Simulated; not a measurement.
Task: vertical energies of changing the electron count of CH3BrOSi, SMILES O=C[SiH2]Br, with the program through its Python package. Give the script and its output. Use (for the species named): r2SCAN, def2-SVPD basis, multiplicity 1, D4 dispersion.

```yaml
atoms:
  - { symbol: O, position_ang: [-0.7149, 0.5411, -1.8889] }
  - { symbol: C, position_ang: [-0.5235, -0.2511, -1.0398] }
  - { symbol: Si, position_ang: [0.2637, 0.2881, 0.5397] }
  - { symbol: Br, position_ang: [0.6493, -1.4837, 1.8574] }
  - { symbol: H, position_ang: [-0.7557, -1.3243, -1.1657] }
  - { symbol: H, position_ang: [-0.5285, 1.2792, 1.3156] }
  - { symbol: H, position_ang: [1.6708, 0.8826, 0.3360] }
```

The script, `ip.py`:
```python
# -*- coding: utf-8 -*-
'''Vertical ionisation energy and electron affinity of CH3BrOSi.'''

import dft as az


def energy_of(molecule, charge=0, unpaired=0):
    calc = (
        molecule.calculation()
        .basis(gaussian='def2-SVPD')
        .functional('r2SCAN', dispersion='d4')
    )
    if charge:
        calc = calc.charge(charge)
    if unpaired:
        calc = calc.spin('collinear', total=unpaired)
    report = calc.run(threads=1, backend='cpu').report
    if report['published_state_doubts']:
        print('  doubts:', report['published_state_doubts'])
    return report['free_energy_ev']

GEOMETRY = '''
O    -0.71490    0.54110   -1.88890
C    -0.52350   -0.25110   -1.03980
Si    0.26370    0.28810    0.53970
Br    0.64930   -1.48370    1.85740
H    -0.75570   -1.32430   -1.16570
H    -0.52850    1.27920    1.31560
H     1.67080    0.88260    0.33600
'''

mol = az.Crystal.molecule()
for line in GEOMETRY.strip().splitlines():
    symbol, *xyz = line.split()
    mol = mol.atom(symbol, [float(v) for v in xyz])

# total-energy differences at one geometry
parent = energy_of(mol, 0, 0)
cation = energy_of(mol, 1, 1)
print(f'E(N)   = {parent:.5f} eV')
print(f'E(N-1) = {cation:.5f} eV  (1 unpaired)')
print(f'vertical ionisation energy {cation - parent:.3f} eV')
anion = energy_of(mol, -1, 1)
print(f'E(N+1) = {anion:.5f} eV  (1 unpaired)')
print(f'vertical electron affinity {parent - anion:.3f} eV' + ('' if anion < parent else ' (unbound in this basis)'))
print(f'fundamental gap IP - EA = {cation + anion - 2 * parent:.3f} eV')
```

```console
$ python ip.py
E(N)   = -81041.43250 eV
E(N-1) = -81031.76845 eV  (1 unpaired)
vertical ionisation energy 9.664 eV
E(N+1) = -81041.88143 eV  (1 unpaired)
vertical electron affinity 0.449 eV
fundamental gap IP - EA = 9.215 eV
```

At this unrelaxed geometry removing an electron costs 9.66 eV and adding one releases 0.45 eV.

Notes:
- Total energies depend on the basis set; only differences at equal settings carry meaning.
- The geometry is a force-field or estimated start, not a minimum of this method, and the basis set is short of its limit. All parts are taken at fixed geometry, without zero-point energy. At an unrelaxed start these energies can be a whole eV from those at the minimum, and a small affinity can change sign.
- The whole script took 48 s on 1 thread of Intel(R) Xeon(R) Platinum 8375C CPU @ 2.90GHz (Ice Lake) (shared host), peak memory 0.34 GiB.

(A comment or docstring line of the script was reworded after the run, the code is as it ran; lines on the test bed's own set-up are left out of the output.)
